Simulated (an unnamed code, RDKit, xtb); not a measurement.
# C3H13NSi2: which of the isomers drawn lies lowest?

Which of a sample of isomers of C3H13NSi2 is the most stable in the gas at 298.15 K, and what are its properties? The sample is small against all isomers, and the most stable one of this formula need not be in it.

The funnel: GFN2-xTB relaxations, single points with a density functional, relaxations at B3LYP-D3(BJ)/def2-SVP, harmonic vibrations (at GFN2-xTB), and a last energy at a higher level. All values are calculated.

## Step 1: Possible bonding patterns

Isomers were taken from a list of plausible structures; this is a sample, not all of them. That gives 14 candidates.

```
label                   SMILES     spin
 c029       CN(C)[SiH2]C[SiH3]  singlet
 c148       C[SiH2][SiH2]N(C)C  singlet
 c216         CCC[SiH2][SiH2]N  singlet
 c229  C[C@@H]([SiH3])CN[SiH3]  singlet
 c235       CCN(C)[SiH2][SiH3]  singlet
 c306       CCN[Si@H](C)[SiH3]  singlet
 c385         CC[SiH2]NC[SiH3]  singlet
 c603         NC[SiH2]CC[SiH3]  singlet
 c698       CCN([SiH3])[SiH2]C  singlet
 c702       CC(C)[SiH2]N[SiH3]  singlet
 c772       CC(C)[SiH2][SiH2]N  singlet
 c851     CC(C)N([SiH3])[SiH3]  singlet
 c962         CCC[SiH2]N[SiH3]  singlet
 c969       C[SiH2]N(C)[SiH2]C  singlet
```

Candidates are built by distance geometry, with a force field where one applies, in up to four conformers (letters a to d).

## Step 2: Cheap relaxation of all starts

All 52 starts are relaxed the same way. One of them, c698c (taken from a list of plausible isomers, embedded by distance geometry and MMFF94), in full:

start.xyz reads:

```xyz
19
c698c
C     -1.994700    -0.651286    -1.237305
C     -1.305556     0.170212    -0.189042
C      0.501560    -1.096884     3.217816
N     -0.076888    -0.530109     0.421464
Si     1.452107    -0.552910    -0.345161
Si    -0.127198    -1.698834     1.646628
H     -2.811577    -0.123358    -1.584524
H     -2.362979    -1.596997    -0.873837
H     -1.345263    -0.887231    -2.075913
H     -1.974262     0.422285     0.623580
H     -0.971239     1.134855    -0.599477
H      1.601788     0.687969    -1.163931
H      1.519567    -1.738766    -1.230119
H      2.579017    -0.588174     0.673223
H      0.505005    -2.937890     1.190690
H     -1.609448    -1.999324     1.781375
H      1.600069    -0.846209     3.160778
H      0.394139    -1.836196     4.022794
H      0.013222    -0.194138     3.538139
```

Command:

```
$ xtb start.xyz --gfn 2 --opt
```

The program printed, shortened:

```text
* xtb version 6.7.1
[...]
          :  # basis functions                  49          :
[...]
          :  # electrons                        38          :
[...]
          :  Hamiltonian                  GFN2-xTB          :
[...]
          :  net charge                          0          :
          :  unpaired electrons                  0          :
[...]
   *** convergence criteria satisfied after 13 iterations ***
[...]
   *** GEOMETRY OPTIMIZATION CONVERGED AFTER 57 ITERATIONS ***
[...]
   *** convergence criteria satisfied after 3 iterations ***
[...]
         ::                     SUMMARY                     ::
         :::::::::::::::::::::::::::::::::::::::::::::::::::::
         :: total energy             -19.479557975413 Eh    ::
         :: gradient norm              0.000715674906 Eh/a0 ::
         :: HOMO-LUMO gap              4.903410084193 eV    ::
         ::.................................................::
         :: SCC energy               -19.728131104026 Eh    ::
         :: -> isotropic ES            0.039265390353 Eh    ::
         :: -> anisotropic ES          0.008484409567 Eh    ::
         :: -> anisotropic XC          0.007153671465 Eh    ::
         :: -> dispersion             -0.014711712192 Eh    ::
         :: repulsion energy           0.248573128613 Eh    ::
         :: add. restraining           0.000000000000 Eh    ::
         :: total charge               0.000000000000 e     ::
         :::::::::::::::::::::::::::::::::::::::::::::::::::::
[...]
        19        2.0000           -0.3620306              -9.8514 (HOMO)
        20                         -0.1818336              -4.9479 (LUMO)
[...]
     #   Z          covCN         q      C6AA      α(0)
     1   6          3.751    -0.114    22.736     6.800
     2   6          3.860     0.019    20.216     6.394
     3   6          3.652    -0.206    24.936     7.172
     4   7          2.548    -0.384    29.948     8.127
     5  14          3.745     0.495    97.102    18.861
     6  14          3.715     0.502    97.047    18.863
     7   1          0.925     0.040     2.446     2.446
     8   1          0.925     0.034     2.524     2.484
     9   1          0.925     0.038     2.474     2.460
    10   1          0.924     0.012     2.866     2.647
    11   1          0.924     0.019     2.755     2.596
    12   1          0.918    -0.110     5.914     3.804
    13   1          0.916    -0.106     5.786     3.762
    14   1          0.919    -0.107     5.801     3.767
[...]
     #   Z sym  total        # sym  WBO       # sym  WBO       # sym  WBO
 ---------------------------------------------------------------------------
     1   6      3.997 --     2      1.013     8      0.989     9      0.988
                             7      0.985
     2   6      3.986 --     4      1.039     1      1.013    10      0.983
                            11      0.978
     3   6      3.977 --    18      1.002    17      0.993    19      0.992
                             6      0.892
     4   7      3.326 --     6      1.041     2      1.039     5      1.032
     5  14      3.708 --     4      1.032    14      0.891    12      0.888
                            13      0.887
     6  14      3.692 --     4      1.041     3      0.892    16      0.880
                            15      0.879
     7   1      0.998 --     1      0.985
     8   1      0.999 --     1      0.989
[...]
molecular dipole:
                 x           y           z       tot (Debye)
 q only:       -0.055      -0.082      -0.155
   full:       -0.047      -0.091      -0.135       0.431
molecular quadrupole (traceless):
[...]
          | TOTAL ENERGY              -19.479557975413 Eh   |
          | GRADIENT NORM               0.000715674906 Eh/α |
          | HOMO-LUMO GAP               4.903410084193 eV   |
           -------------------------------------------------
[...]
```

## Step 3: The minima found

52 of the 52 relaxations converged; 1 ended on a minimum already found. 51 distinct structures remain, the lowest 22 here:

```
label  start             SMILES after     spin  energy (kcal/mol)
c851a  drawn     CC(C)N([SiH3])[SiH3]  singlet                0.0
c851b  drawn     CC(C)N([SiH3])[SiH3]  singlet                3.7
c698c  drawn       CCN([SiH3])[SiH2]C  singlet                6.7
c698d  drawn       CCN([SiH3])[SiH2]C  singlet                7.3
c698b  drawn       CCN([SiH3])[SiH2]C  singlet                7.4
c962a  drawn         CCC[SiH2]N[SiH3]  singlet                7.9
c702b  drawn       CC(C)[SiH2]N[SiH3]  singlet                8.0
c702d  drawn       CC(C)[SiH2]N[SiH3]  singlet                8.1
c702c  drawn       CC(C)[SiH2]N[SiH3]  singlet                8.1
c962c  drawn         CCC[SiH2]N[SiH3]  singlet                8.1
c962b  drawn         CCC[SiH2]N[SiH3]  singlet                8.1
c702a  drawn       CC(C)[SiH2]N[SiH3]  singlet                8.4
c962d  drawn         CCC[SiH2]N[SiH3]  singlet                8.6
c969c  drawn       C[SiH2]N(C)[SiH2]C  singlet               15.4
c969b  drawn       C[SiH2]N(C)[SiH2]C  singlet               15.6
c969a  drawn       C[SiH2]N(C)[SiH2]C  singlet               16.2
c969d  drawn       C[SiH2]N(C)[SiH2]C  singlet               16.3
c229c  drawn  C[C@@H]([SiH3])CN[SiH3]  singlet               23.2
c229d  drawn  C[C@@H]([SiH3])CN[SiH3]  singlet               23.3
c229a  drawn  C[C@@H]([SiH3])CN[SiH3]  singlet               23.7
c229b  drawn  C[C@@H]([SiH3])CN[SiH3]  singlet               24.4
c235a  drawn       CCN(C)[SiH2][SiH3]  singlet               28.1
```

## Step 4: Single points on the low minima

A choice of the minima (the low ones first, few conformers of a pattern, up to a cap) and the lowest that fell apart get a single point at r2SCAN-D4/def2-SVP on the tight-binding geometry, and one at HF/STO-3G for comparison. The lowest singlets are also tried as triplets at the same geometry (label ending in t). Within 30 kcal/mol but not screened, among others: c698b, c702c, c962b, c702a, c962d, c969a, c969d, c229a, c229b, c029d. The first, c851a:

input.yaml reads:

```yaml
crystal:
  periodic: [false, false, false]
  atoms:
    - {symbol: C, position_ang: [-0.651103, 1.432437, -0.932382]}
    - {symbol: C, position_ang: [-0.953527, 0.064965, -0.326459]}
    - {symbol: C, position_ang: [-2.459855, -0.174941, -0.235790]}
    - {symbol: "N", position_ang: [-0.291692, -1.013341, -1.050055]}
    - {symbol: Si, position_ang: [-0.417287, -1.114287, -2.778812]}
    - {symbol: Si, position_ang: [0.667726, -2.075916, -0.071015]}
    - {symbol: H, position_ang: [-1.041076, 2.220490, -0.291709]}
    - {symbol: H, position_ang: [0.423497, 1.562861, -1.033330]}
    - {symbol: H, position_ang: [-1.105559, 1.523629, -1.915442]}
    - {symbol: H, position_ang: [-0.557076, 0.061433, 0.697570]}
    - {symbol: H, position_ang: [-2.910479, -0.134319, -1.223480]}
    - {symbol: H, position_ang: [-2.651205, -1.156472, 0.191117]}
    - {symbol: H, position_ang: [-2.925122, 0.580300, 0.393790]}
    - {symbol: H, position_ang: [0.585362, -0.259761, -3.431607]}
    - {symbol: H, position_ang: [-0.202804, -2.512118, -3.139624]}
    - {symbol: H, position_ang: [-1.750977, -0.691520, -3.216391]}
    - {symbol: H, position_ang: [-0.184925, -2.673499, 0.966171]}
    - {symbol: H, position_ang: [1.731661, -1.301423, 0.585095]}
    - {symbol: H, position_ang: [1.227706, -3.094804, -0.948560]}
basis:
  gaussian: {orbitals: def2-SVP}
hamiltonian: {xc: r2scan, dispersion: d4}
scf: {lower_state_search: "off"}
```

Command:

```
$ dft run input.yaml --threads 4 --pin off --max-ram 7830MiB --events-out events.jsonl --progress --plain --runs-dir runs
```

The program printed, shortened:

```text
Warning: RAYON_NUM_THREADS=4 ignored (pool sized by the plan → 4); use --threads N
Functional definition: r2SCAN
  name "r2SCAN"
[...]
1792 factors; their error is unknown
[...]
mean field -20556.10167492 eV, -755.4228031273 hartree, gradient 7.8e-6 eV, S^2 0.000000; 0 other end points of the search recorded, 0 dependent functions left out
reference -20556.10168777 eV, -755.4228035993 hartree; 33, 33 occupied and 124, 124 virtual orbitals, 1792 factors
Total energy: -20556.23912043 eV, -755.4278541564 hartree
Checks for a lower state left out: stability, starts, cluster_reference, orbital_swaps, neighbouring_geometries, increment
```

It took 2.5 s on 4 threads of Arm Neoverse V1, shared host; peak memory 0.22 GiB.

Relative energies in kcal/mol, each column from its lowest structure that stays in one piece:

```
 label                   SMILES     spin  GFN2-xTB  HF/STO-3G  r2SCAN-D4/def2-SVP
 c969c       C[SiH2]N(C)[SiH2]C  singlet      15.4        0.0                 0.0
 c969b       C[SiH2]N(C)[SiH2]C  singlet      15.6        0.5                 0.4
 c962a         CCC[SiH2]N[SiH3]  singlet       7.9        7.6                 3.4
 c962c         CCC[SiH2]N[SiH3]  singlet       8.1        8.3                 4.6
 c702d       CC(C)[SiH2]N[SiH3]  singlet       8.1        9.7                 4.8
 c702b       CC(C)[SiH2]N[SiH3]  singlet       8.0        9.5                 5.9
 c698c       CCN([SiH3])[SiH2]C  singlet       6.7        9.7                 8.4
 c698d       CCN([SiH3])[SiH2]C  singlet       7.3        9.7                 8.7
 c851a     CC(C)N([SiH3])[SiH3]  singlet       0.0       20.2                16.2
 c851b     CC(C)N([SiH3])[SiH3]  singlet       3.7       23.0                18.3
 c029c       CN(C)[SiH2]C[SiH3]  singlet      29.3       23.6                24.8
 c029a       CN(C)[SiH2]C[SiH3]  singlet      29.8       23.5                25.7
 c229d  C[C@@H]([SiH3])CN[SiH3]  singlet      23.3       31.9                31.2
 c229c  C[C@@H]([SiH3])CN[SiH3]  singlet      23.2       32.7                31.9
 c235b       CCN(C)[SiH2][SiH3]  singlet      28.8       29.6                34.7
 c235a       CCN(C)[SiH2][SiH3]  singlet      28.1       29.5                34.8
c969ct       C[SiH2]N(C)[SiH2]C  triplet         –          –               135.0
c962at         CCC[SiH2]N[SiH3]  triplet         –          –               136.2
```

Measured from c969c, GFN2-xTB misplaces c851a by 32 kcal/mol against r2SCAN-D4/def2-SVP, so minima dropped on its energies alone could hide the lowest isomer.

## Step 5: Refinement at B3LYP-D3(BJ)/def2-SVP

5 candidates are relaxed at B3LYP-D3(BJ)/def2-SVP (chosen among the lowest in one piece, one conformer a pattern). The first, c969c:

input.yaml reads:

```yaml
basis:
  gaussian: {orbitals: def2-SVP}
crystal:
  periodic: [false, false, false]
  atoms:
    - symbol: C
      position_ang: [0.426468, -0.003937, -2.412502]
    - symbol: C
      position_ang: [0.652323, 2.927266, -0.584539]
    - symbol: C
      position_ang: [0.960183, -0.146707, 2.427125]
    - symbol: N
      position_ang: [0.980510, 1.658924, 0.038116]
    - symbol: Si
      position_ang: [1.652415, 0.461488, -1.035330]
    - symbol: Si
      position_ang: [0.336990, 1.450182, 1.635159]
    - symbol: H
      position_ang: [0.857807, -0.734206, -3.090978]
    - symbol: H
      position_ang: [0.145366, 0.864696, -3.002931]
    - symbol: H
      position_ang: [-0.485712, -0.431749, -2.004113]
    - symbol: H
      position_ang: [2.002149, -0.709436, -0.237417]
    - symbol: H
      position_ang: [2.848535, 1.073220, -1.636827]
    - symbol: H
      position_ang: [0.653298, 3.723411, 0.158663]
    - symbol: H
      position_ang: [-0.338522, 2.902013, -1.047697]
    - symbol: H
      position_ang: [1.382914, 3.173276, -1.354850]
    - symbol: H
      position_ang: [-1.138709, 1.442676, 1.608035]
    - symbol: H
      position_ang: [0.786227, 2.614602, 2.416731]
    - symbol: H
      position_ang: [0.674293, -0.170650, 3.473036]
    - symbol: H
      position_ang: [0.539112, -1.025893, 1.952697]
    - symbol: H
      position_ang: [2.040349, -0.225302, 2.376357]
hamiltonian: {xc: {name: B3LYP}, dispersion: d3bj}
scf: {lower_state_search: off}
relax: {f_tol: 0.006}
```

Command:

```
$ dft run input.yaml --threads 4 --pin off --max-ram 7830MiB --events-out events.jsonl --progress --plain --runs-dir runs
```

The program printed, shortened:

```text
Warning: RAYON_NUM_THREADS=4 ignored (pool sized by the plan → 4); use --threads N
[...]
Functional definition: B3LYP
  name "B3LYP"
[...]
1710 factors; integrals over basis functions are off by at most 6.6e-4 eV
[...]
mean field -20562.51805780 eV, -755.6586008488 hartree, gradient 2.6e-6 eV, S^2 0.000000; 0 other end points of the search recorded, 0 dependent functions left out
[...]
reference -20562.51837336 eV, -755.6586124456 hartree; 33, 33 occupied and 124, 124 virtual orbitals, 1710 factors
relax step   1: F+E_penalty+E_count = -20563.36881890 eV  Δ(F+E_penalty+E_count) = +0.000e0 eV  max|allowed force component| = 6.795e-1 eV/Å  Δτ_max = 0.0000 Å  (15 SCF iters, accepted)
[...]
relax step   5: F+E_penalty+E_count = -20563.47182472 eV  Δ(F+E_penalty+E_count) = -2.383e-4 eV  max|allowed force component| = 1.079e-2 eV/Å  Δτ_max = 0.0103 Å  (13 SCF iters, accepted)
[...]
Atom 10 at     2.817643     1.155995    -1.767708 Å, force    -0.000184    -0.000253    -0.000351 eV/Å
Atom 11 at     0.742351     3.825756     0.161636 Å, force    -0.000129    -0.001090    -0.001317 eV/Å
Atom 12 at    -0.390011     3.063415    -0.982649 Å, force     0.002116    -0.000177     0.000845 eV/Å
Atom 13 at     1.330394     3.252827    -1.407933 Å, force    -0.001402    -0.000571     0.001914 eV/Å
Atom 14 at    -1.117901     1.585341     1.690721 Å, force     0.000337    -0.000783     0.000262 eV/Å
Atom 15 at     0.907575     2.571479     2.508323 Å, force    -0.000833    -0.000693     0.000213 eV/Å
Atom 16 at     0.510631    -0.277098     3.384084 Å, force     0.000011    -0.000489     0.000343 eV/Å
Atom 17 at     0.456892    -1.034814     1.773141 Å, force    -0.000166     0.000160    -0.000335 eV/Å
Atom 18 at     1.976799    -0.316345     2.368397 Å, force    -0.000604     0.000563    -0.000348 eV/Å
Dipole moment:    -0.067028    -0.042747    -0.096308 e Å
Checks for a lower state left out: stability, starts, cluster_reference, orbital_swaps, neighbouring_geometries, increment
```

Wall time 45 s (4 threads of Arm Neoverse V1, shared host); peak memory 0.43 GiB.

Energy change by step (eV): 0.0000, -0.0938, -0.1020, -0.1028, -0.1030, -0.1031, -0.1033, -0.1036, -0.1038, -0.1040, -0.1041, -0.1041, -0.1042, -0.1042, -0.1042, -0.1042.

After the run. Some bond lengths: C2–N4 1.468 Å, C1–Si5 1.884 Å, N4–Si5 1.750 Å, C3–Si6 1.877 Å, N4–Si6 1.752 Å, C1–H7 1.103 Å, C1–H8 1.102 Å, C1–H9 1.102 Å, Si5–H10 1.489 Å, Si5–H11 1.496 Å, C2–H12 1.104 Å, C2–H13 1.107 Å, C2–H14 1.104 Å, Si6–H15 1.500 Å, Si6–H16 1.497 Å, C3–H17 1.102 Å. Some angles: C2–N4–Si5 116.5°, C2–N4–Si6 115.4°, Si5–N4–Si6 127.5°, C1–Si5–N4 112.9°, C3–Si6–N4 112.5°, N4–C2–H12 111.1°, N4–C2–H13 112.9°, N4–C2–H14 111.0°, C1–Si5–H10 109.7°, C1–Si5–H11 108.3°.

## Step 6: Ranking at B3LYP-D3(BJ)/def2-SVP

```
label     spin  r2SCAN-D4/def2-SVP (kcal/mol)  B3LYP-D3(BJ)/def2-SVP, relaxed (kcal/mol)     time
c969c  singlet                            0.0                                        0.0     45 s
c962a  singlet                            3.4                                        2.8  2.2 min
c702d  singlet                            4.8                                        3.5     90 s
c698c  singlet                            8.4                                        7.1     40 s
c851a  singlet                           16.2                                       14.5     36 s
```

c969c: Some bond lengths: C2–N4 1.468 Å, C1–Si5 1.884 Å, N4–Si5 1.750 Å, C3–Si6 1.877 Å, N4–Si6 1.752 Å, C1–H7 1.103 Å, C1–H8 1.102 Å, C1–H9 1.102 Å, Si5–H10 1.489 Å, Si5–H11 1.496 Å, C2–H12 1.104 Å, C2–H13 1.107 Å, C2–H14 1.104 Å, Si6–H15 1.500 Å, Si6–H16 1.497 Å, C3–H17 1.102 Å. Some angles: C2–N4–Si5 116.5°, C2–N4–Si6 115.4°, Si5–N4–Si6 127.5°, C1–Si5–N4 112.9°, C3–Si6–N4 112.5°, N4–C2–H12 111.1°, N4–C2–H13 112.9°, N4–C2–H14 111.0°, C1–Si5–H10 109.7°, C1–Si5–H11 108.3°.

c962a: Some bond lengths: C1–C2 1.529 Å, C2–C3 1.535 Å, C3–Si5 1.885 Å, N4–Si5 1.753 Å, N4–Si6 1.741 Å, C1–H7 1.102 Å, C1–H8 1.103 Å, C1–H9 1.103 Å, C2–H10 1.104 Å, C2–H11 1.105 Å, C3–H12 1.106 Å, C3–H13 1.106 Å, Si5–H14 1.494 Å, Si5–H15 1.496 Å, N4–H16 1.017 Å, Si6–H17 1.491 Å. Some angles: C1–C2–C3 113.5°, C2–C3–Si5 114.4°, C3–Si5–N4 111.0°, Si5–N4–Si6 128.5°, C1–C2–H10 109.6°, C1–C2–H11 109.5°, C3–C2–H10 109.2°, C3–C2–H11 109.4°, C2–C1–H7 111.7°, C2–C1–H8 111.2°.

c702d: Some bond lengths: C1–C2 1.535 Å, C2–C3 1.534 Å, C2–Si5 1.895 Å, N4–Si5 1.752 Å, N4–Si6 1.741 Å, C1–H7 1.102 Å, C1–H8 1.104 Å, C1–H9 1.104 Å, C2–H10 1.108 Å, C3–H11 1.104 Å, C3–H12 1.104 Å, C3–H13 1.102 Å, Si5–H14 1.495 Å, Si5–H15 1.494 Å, N4–H16 1.017 Å, Si6–H17 1.496 Å. Some angles: C1–C2–C3 112.1°, C1–C2–Si5 111.4°, C3–C2–Si5 111.3°, C2–Si5–N4 112.6°, Si5–N4–Si6 128.1°, C1–C2–H10 108.3°, C3–C2–H10 108.2°, Si5–C2–H10 105.2°, C2–C1–H7 112.1°, C2–C1–H8 111.3°.

c698c: Some bond lengths: C1–C2 1.528 Å, C2–N4 1.476 Å, N4–Si5 1.747 Å, C3–Si6 1.877 Å, N4–Si6 1.754 Å, C1–H7 1.102 Å, C1–H8 1.101 Å, C1–H9 1.102 Å, C2–H10 1.105 Å, C2–H11 1.105 Å, Si5–H12 1.494 Å, Si5–H13 1.497 Å, Si5–H14 1.488 Å, Si6–H15 1.498 Å, Si6–H16 1.497 Å, C3–H17 1.101 Å. Some angles: C1–C2–N4 113.8°, C2–N4–Si5 117.5°, C2–N4–Si6 115.5°, Si5–N4–Si6 126.7°, C3–Si6–N4 112.0°, C1–C2–H10 109.4°, C1–C2–H11 109.6°, N4–C2–H10 108.9°, N4–C2–H11 109.3°, C2–C1–H7 110.9°.

[end of part 1 of 2]
